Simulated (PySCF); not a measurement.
# CH6BO2P: core binding energies at several levels of theory, part 2 of 4

PySCF 2.14.0. Atoms count from 0. Earlier steps stand in the parts before.

## 5. Core-electron binding energies: PBE0, X2C

The job: settings as JSON, then the geometry in Å.

```
{"job": {"kind": "xps", "xc": "PBE0"}, "charge": 0, "multiplicity": 1}
C      1.540940     0.079236     0.652192
O      0.502985     0.914421     0.215373
B     -0.720548     0.459210    -0.164172
O     -1.652379     1.366162    -0.547924
P     -1.238648    -1.410619    -0.051415
H      1.176406    -0.709507     1.333135
H      2.275641     0.691431     1.194296
H      2.051845    -0.401538    -0.199058
H     -1.306748     2.265564    -0.481891
H     -0.170428    -1.915272    -0.852987
H     -2.186183    -1.360532    -1.112351
```

With the program's defaults for keys left out, this is: delta-SCF UKS PBE0, pcX-2 on the ionised atom, pcseg-1 elsewhere, spin-free X2C.

Standard output:

```text
ground state, core basis on atom 0 (C), 135 functions
  cycle   1  E = -558.81150186  |g| = 7.09e-01
  cycle   2  E = -558.71255452  |g| = 1.02e+00
  cycle   3  E = -558.90646568  |g| = 5.53e-02
  cycle   4  E = -558.90712842  |g| = 1.86e-02
  cycle   5  E = -558.90722684  |g| = 4.88e-03
  cycle   6  E = -558.90723078  |g| = 2.05e-03
  cycle   7  E = -558.90723084  |g| = 4.35e-04
  E(ground) = -558.90724490 Eh
hole in C 1s of atom 0
  cycle   1  E = -547.62828138  |g| = 1.50e+00
  cycle   2  E = -545.62256891  |g| = 2.24e+00
  cycle   3  E = -547.88141872  |g| = 7.77e-01
  cycle   4  E = -548.12065948  |g| = 3.61e-01
  cycle   5  E = -548.16605736  |g| = 9.19e-02
  cycle   6  E = -548.16893509  |g| = 3.66e-02
  cycle   7  E = -548.16951248  |g| = 1.13e-02
  cycle   8  E = -548.16956071  |g| = 2.91e-03
  cycle   9  E = -548.16956861  |g| = 1.08e-03
  cycle  10  E = -548.16956954  |g| = 4.58e-04
  E(ion) = -548.16960917 Eh   <S^2> = 0.7643   hole on atom = 1.000   binding energy = 292.186 eV
ground state, core basis on atom 1 (O), 135 functions
  cycle   1  E = -558.93520360  |g| = 9.05e-02
  cycle   2  E = -558.93505140  |g| = 3.98e-02
  cycle   3  E = -558.93500352  |g| = 4.36e-02
  cycle   4  E = -558.93531727  |g| = 2.64e-03
  cycle   5  E = -558.93532018  |g| = 4.37e-04
  E(ground) = -558.93531921 Eh
hole in O 1s of atom 1
  cycle   1  E = -538.33944998  |g| = 2.24e+00
  cycle   2  E = -538.03345675  |g| = 2.10e+00
  cycle   3  E = -539.11436302  |g| = 3.62e-01
  cycle   4  E = -539.13823990  |g| = 2.37e-01
  cycle   5  E = -539.15995670  |g| = 3.94e-02
  cycle   6  E = -539.16049630  |g| = 1.12e-02
  cycle   7  E = -539.16057660  |g| = 1.81e-03
  cycle   8  E = -539.16057895  |g| = 6.73e-04
  cycle   9  E = -539.16057896  |g| = 2.48e-04
  E(ion) = -539.16058985 Eh   <S^2> = 0.7580   hole on atom = 1.000   binding energy = 538.098 eV
ground state, core basis on atom 2 (B), 135 functions
  cycle   1  E = -558.90561868  |g| = 6.90e-02
  cycle   2  E = -558.90495482  |g| = 8.08e-02
  cycle   3  E = -558.90610078  |g| = 1.55e-02
  cycle   4  E = -558.90613781  |g| = 6.02e-03
  cycle   5  E = -558.90614437  |g| = 6.97e-04
  cycle   6  E = -558.90614603  |g| = 1.57e-04
  E(ground) = -558.90612576 Eh
hole in B 1s of atom 2
  cycle   1  E = -551.26147166  |g| = 1.18e+00
  cycle   2  E = -550.34689495  |g| = 1.64e+00
  cycle   3  E = -551.58899770  |g| = 3.56e-01
  cycle   4  E = -551.66311488  |g| = 1.21e-01
  cycle   5  E = -551.67083014  |g| = 6.93e-02
  cycle   6  E = -551.67264803  |g| = 1.13e-02
  cycle   7  E = -551.67272411  |g| = 3.31e-03
  cycle   8  E = -551.67273208  |g| = 2.68e-03
  cycle   9  E = -551.67273681  |g| = 1.27e-03
  cycle  10  E = -551.67273803  |g| = 3.72e-04
  E(ion) = -551.67274166 Eh   <S^2> = 0.7695   hole on atom = 1.000   binding energy = 196.830 eV
ground state, core basis on atom 3 (O), 135 functions
  cycle   1  E = -558.93479992  |g| = 9.08e-02
  cycle   2  E = -558.93467050  |g| = 3.72e-02
  cycle   3  E = -558.93460509  |g| = 4.23e-02
  cycle   4  E = -558.93491069  |g| = 2.56e-03
  cycle   5  E = -558.93491137  |g| = 4.97e-04
  E(ground) = -558.93486124 Eh
hole in O 1s of atom 3
  cycle   1  E = -538.34690794  |g| = 2.23e+00
  cycle   2  E = -538.16356105  |g| = 1.99e+00
  cycle   3  E = -539.11232356  |g| = 3.35e-01
  cycle   4  E = -539.12913542  |g| = 2.39e-01
  cycle   5  E = -539.15180217  |g| = 3.63e-02
  cycle   6  E = -539.15228185  |g| = 1.24e-02
  cycle   7  E = -539.15237756  |g| = 2.09e-03
  cycle   8  E = -539.15237906  |g| = 7.95e-04
  cycle   9  E = -539.15237995  |g| = 2.51e-04
  E(ion) = -539.15232840 Eh   <S^2> = 0.7576   hole on atom = 1.000   binding energy = 538.310 eV
ground state, core basis on atom 4 (P), 146 functions
  cycle   1  E = -559.00022763  |g| = 2.45e-01
  cycle   2  E = -558.99988287  |g| = 6.64e-02
  cycle   3  E = -558.99937052  |g| = 8.29e-02
  cycle   4  E = -559.00062296  |g| = 6.73e-03
  cycle   5  E = -559.00062868  |g| = 2.53e-03
  cycle   6  E = -559.00062989  |g| = 1.97e-04
  E(ground) = -559.00056612 Eh
hole in P 1s of atom 4
  cycle   1  E = -478.95484376  |g| = 4.75e+00
  cycle   2  E = -479.48665236  |g| = 1.91e+00
  cycle   3  E = -479.94719082  |g| = 5.56e-01
  cycle   4  E = -480.06065825  |g| = 2.56e-01
  cycle   5  E = -480.08600442  |g| = 8.64e-02
  cycle   6  E = -480.08891346  |g| = 1.53e-02
  cycle   7  E = -480.08898542  |g| = 8.03e-03
  cycle   8  E = -480.08900902  |g| = 1.56e-03
  cycle   9  E = -480.08900930  |g| = 2.27e-04
  E(ion) = -480.08899627 Eh   <S^2> = 0.7518   hole on atom = 1.000   binding energy = 2147.293 eV
hole in P 2p of atom 4
  cycle   1  E = -553.62854069  |g| = 1.36e+00
  cycle   2  E = -553.72528707  |g| = 9.68e-01
  cycle   3  E = -553.98602931  |g| = 1.83e-01
  cycle   4  E = -553.99724954  |g| = 1.08e-01
  cycle   5  E = -554.00124090  |g| = 2.63e-02
  cycle   6  E = -554.00153986  |g| = 8.17e-03
  cycle   7  E = -554.00156382  |g| = 2.08e-03
  cycle   8  E = -554.00156538  |g| = 4.78e-04
  E(ion) = -554.00156329 Eh   <S^2> = 0.7525   hole on atom = 1.002   binding energy = 136.030 eV
  2p3/2 = 135.798 eV   2p1/2 = 136.680 eV
```

Wall time 32 s (1 thread of Arm Neoverse V1, shared host); peak memory 0.61 GiB.

The holes in one table. −ε is the ground-state orbital energy:

| hole | stands for | environment | ΔSCF (eV; 2p as the shell's mean) | −ε (eV) | ⟨S²⟩ |
| --- | --- | --- | --- | --- | --- |
| C1s on C0 | C0 | methyl carbon bonded to O | 292.19 | 280.0 | 0.764 |
| O1s on O1 | O1 | oxygen bonded to C, B | 538.10 | 523.6 | 0.758 |
| B1s on B2 | B2 | boron bonded to 2 O, P | 196.83 | 185.9 | 0.769 |
| O1s on O3 | O3 | oxygen bonded to B, H | 538.31 | 523.4 | 0.758 |
| P1s on P4 | P4 | phosphorus bonded to B, 2 H | 2147.29 | 2106.0 | 0.752 |
| P2p on P4 | P4 | phosphorus bonded to B, 2 H | 136.09 | 128.5 | 0.753 |

With the spin-orbit splitting: P4 2p3/2 135.80, 2p1/2 136.68 eV. The table gives each 2p level as the mean over the whole 2p shell (two parts 2p3/2, one part 2p1/2), which differs a little from the single hole in the log.

## 6. X-ray photoelectron lines: PBE, X2C

Settings changed since step 5:

```diff
@@ -1,2 +1,2 @@
-{"job": {"kind": "xps", "xc": "PBE0"}, "charge": 0, "multiplicity": 1}
+{"job": {"kind": "xps", "xc": "PBE"}, "charge": 0, "multiplicity": 1}
 C      1.540940     0.079236     0.652192
```

With the program's defaults for keys left out, this is: delta-SCF UKS PBE, pcX-2 on the ionised atom, pcseg-1 elsewhere, spin-free X2C.

Standard output:

```text
ground state, core basis on atom 0 (C), 135 functions
  cycle   1  E = -558.73534516  |g| = 8.31e-01
  cycle   2  E = -558.34883734  |g| = 1.62e+00
  cycle   3  E = -558.86610093  |g| = 1.24e-01
  cycle   4  E = -558.86972364  |g| = 4.84e-02
  cycle   5  E = -558.87032743  |g| = 1.47e-02
  cycle   6  E = -558.87037064  |g| = 7.05e-03
  cycle   7  E = -558.87038052  |g| = 1.70e-03
  cycle   8  E = -558.87038168  |g| = 4.41e-04
  E(ground) = -558.87039845 Eh
hole in C 1s of atom 0
  cycle   1  E = -547.60556870  |g| = 1.51e+00
  cycle   2  E = -544.64863451  |g| = 2.60e+00
  cycle   3  E = -547.53077076  |g| = 1.16e+00
  cycle   4  E = -548.04590718  |g| = 5.22e-01
  cycle   5  E = -548.13743889  |g| = 1.65e-01
  cycle   6  E = -548.14477777  |g| = 1.01e-01
  cycle   7  E = -548.14942427  |g| = 2.29e-02
  cycle   8  E = -548.14964072  |g| = 5.02e-03
  cycle   9  E = -548.14965614  |g| = 1.50e-03
  cycle  10  E = -548.14965763  |g| = 5.21e-04
  cycle  11  E = -548.14965762  |g| = 1.96e-04
  E(ion) = -548.14970707 Eh   <S^2> = 0.7618   hole on atom = 1.000   binding energy = 291.725 eV
ground state, core basis on atom 1 (O), 135 functions
  cycle   1  E = -558.89727098  |g| = 1.14e-01
  cycle   2  E = -558.89651183  |g| = 7.36e-02
  cycle   3  E = -558.89604850  |g| = 9.01e-02
  cycle   4  E = -558.89744490  |g| = 7.80e-03
  cycle   5  E = -558.89745658  |g| = 9.31e-04
  cycle   6  E = -558.89745580  |g| = 3.04e-04
  E(ground) = -558.89746029 Eh
hole in O 1s of atom 1
  cycle   1  E = -538.31013734  |g| = 2.25e+00
  cycle   2  E = -535.24739092  |g| = 3.03e+00
  cycle   3  E = -538.45212626  |g| = 1.11e+00
  cycle   4  E = -539.05824612  |g| = 4.40e-01
  cycle   5  E = -539.09424676  |g| = 3.12e-01
  cycle   6  E = -539.13000830  |g| = 8.83e-02
  cycle   7  E = -539.13339266  |g| = 1.38e-02
  cycle   8  E = -539.13347959  |g| = 7.02e-03
  cycle   9  E = -539.13351107  |g| = 1.20e-03
  cycle  10  E = -539.13351124  |g| = 3.31e-04
  E(ion) = -539.13353652 Eh   <S^2> = 0.7564   hole on atom = 1.000   binding energy = 537.804 eV
ground state, core basis on atom 2 (B), 135 functions
  cycle   1  E = -558.86820830  |g| = 7.76e-02
  cycle   2  E = -558.86635501  |g| = 1.13e-01
  cycle   3  E = -558.86860841  |g| = 2.98e-02
  cycle   4  E = -558.86872314  |g| = 1.55e-02
  cycle   5  E = -558.86877551  |g| = 1.79e-03
  cycle   6  E = -558.86877630  |g| = 5.20e-04
  cycle   7  E = -558.86877649  |g| = 4.07e-05
  E(ground) = -558.86875190 Eh
hole in B 1s of atom 2
  cycle   1  E = -551.23986961  |g| = 1.19e+00
  cycle   2  E = -549.39365304  |g| = 2.07e+00
  cycle   3  E = -551.50942264  |g| = 4.60e-01
  cycle   4  E = -551.56860481  |g| = 3.83e-01
  cycle   5  E = -551.64821582  |g| = 1.56e-01
  cycle   6  E = -551.65660617  |g| = 4.96e-02
  cycle   7  E = -551.65719644  |g| = 4.01e-02
  cycle   8  E = -551.65781787  |g| = 6.39e-03
  cycle   9  E = -551.65784305  |g| = 1.22e-03
  cycle  10  E = -551.65784411  |g| = 3.40e-04
  E(ion) = -551.65784170 Eh   <S^2> = 0.7683   hole on atom = 1.000   binding energy = 196.219 eV
ground state, core basis on atom 3 (O), 135 functions
  cycle   1  E = -558.89743669  |g| = 1.14e-01
  cycle   2  E = -558.89677087  |g| = 6.78e-02
  cycle   3  E = -558.89618495  |g| = 8.92e-02
  cycle   4  E = -558.89760262  |g| = 8.40e-03
  cycle   5  E = -558.89762359  |g| = 1.33e-03
  cycle   6  E = -558.89762283  |g| = 4.72e-04
  E(ground) = -558.89756358 Eh
hole in O 1s of atom 3
  cycle   1  E = -538.31847809  |g| = 2.24e+00
  cycle   2  E = -535.83582484  |g| = 2.79e+00
  cycle   3  E = -538.76616518  |g| = 8.08e-01
  cycle   4  E = -539.00594606  |g| = 5.18e-01
  cycle   5  E = -539.09688980  |g| = 2.69e-01
  cycle   6  E = -539.12151984  |g| = 9.41e-02
  cycle   7  E = -539.12667505  |g| = 2.02e-02
  cycle   8  E = -539.12691304  |g| = 6.21e-03
  cycle   9  E = -539.12693926  |g| = 1.20e-03
  cycle  10  E = -539.12694012  |g| = 3.26e-04
  E(ion) = -539.12687578 Eh   <S^2> = 0.7561   hole on atom = 1.000   binding energy = 537.988 eV
ground state, core basis on atom 4 (P), 146 functions
  cycle   1  E = -558.96398743  |g| = 3.11e-01
  cycle   2  E = -558.96315198  |g| = 8.69e-02
  cycle   3  E = -558.95996755  |g| = 1.53e-01
  cycle   4  E = -558.96437822  |g| = 1.72e-02
  cycle   5  E = -558.96441713  |g| = 7.61e-03
  cycle   6  E = -558.96442894  |g| = 8.86e-04
  cycle   7  E = -558.96442912  |g| = 2.29e-04
  E(ground) = -558.96434281 Eh
hole in P 1s of atom 4
  cycle   1  E = -478.95659519  |g| = 4.79e+00
  cycle   2  E = -476.80707425  |g| = 2.94e+00
  cycle   3  E = -471.54036611  |g| = 3.01e+00
  cycle   4  E = -479.98534266  |g| = 4.63e-01
  cycle   5  E = -479.93418461  |g| = 5.93e-01
  cycle   6  E = -480.08529793  |g| = 1.88e-01
  cycle   7  E = -480.09923820  |g| = 3.83e-02
  cycle   8  E = -480.09973090  |g| = 1.93e-02
  cycle   9  E = -480.09988042  |g| = 3.91e-03
  cycle  10  E = -480.09988883  |g| = 1.20e-03
  cycle  11  E = -480.09988951  |g| = 3.89e-04
  E(ion) = -480.09986683 Eh   <S^2> = 0.7513   hole on atom = 1.000   binding energy = 2146.012 eV
hole in P 2p of atom 4
  cycle   1  E = -553.60394595  |g| = 1.37e+00
  cycle   2  E = -552.63400449  |g| = 1.66e+00
  cycle   3  E = -553.67990994  |g| = 8.02e-01
  cycle   4  E = -553.96837288  |g| = 1.48e-01
  cycle   5  E = -553.97403624  |g| = 1.16e-01
  cycle   6  E = -553.97877653  |g| = 5.95e-02
  cycle   7  E = -553.98011846  |g| = 1.46e-02
  cycle   8  E = -553.98020411  |g| = 4.43e-03
  cycle   9  E = -553.98021474  |g| = 1.06e-03
  cycle  10  E = -553.98021619  |g| = 5.41e-04
  cycle  11  E = -553.98021578  |g| = 1.16e-04
  E(ion) = -553.98020875 Eh   <S^2> = 0.7515   hole on atom = 1.002   binding energy = 135.625 eV
  2p3/2 = 135.403 eV   2p1/2 = 136.296 eV
```

Run time: 19 s. Hardware: 1 thread of Arm Neoverse V1, shared host; peak memory 0.54 GiB.

Binding energies by hole, beside the orbital energy of the ground state; the difference holds orbital relaxation and, for a density functional, its self-interaction error:

| hole | stands for | environment | ΔSCF (eV; 2p as the shell's mean) | −ε (eV) | ⟨S²⟩ |
| --- | --- | --- | --- | --- | --- |
| C1s on C0 | C0 | methyl carbon bonded to O | 291.72 | 270.6 | 0.762 |
| O1s on O1 | O1 | oxygen bonded to C, B | 537.80 | 511.2 | 0.756 |
| B1s on B2 | B2 | boron bonded to 2 O, P | 196.22 | 178.2 | 0.768 |
| O1s on O3 | O3 | oxygen bonded to B, H | 537.99 | 511.0 | 0.756 |
| P1s on P4 | P4 | phosphorus bonded to B, 2 H | 2146.01 | 2081.0 | 0.751 |
| P2p on P4 | P4 | phosphorus bonded to B, 2 H | 135.70 | 122.4 | 0.752 |

With the spin-orbit splitting: P4 2p3/2 135.40, 2p1/2 136.30 eV. The table gives each 2p level as the mean over the whole 2p shell (two parts 2p3/2, one part 2p1/2), which differs a little from the single hole in the log.

[end of part 2 of 4]
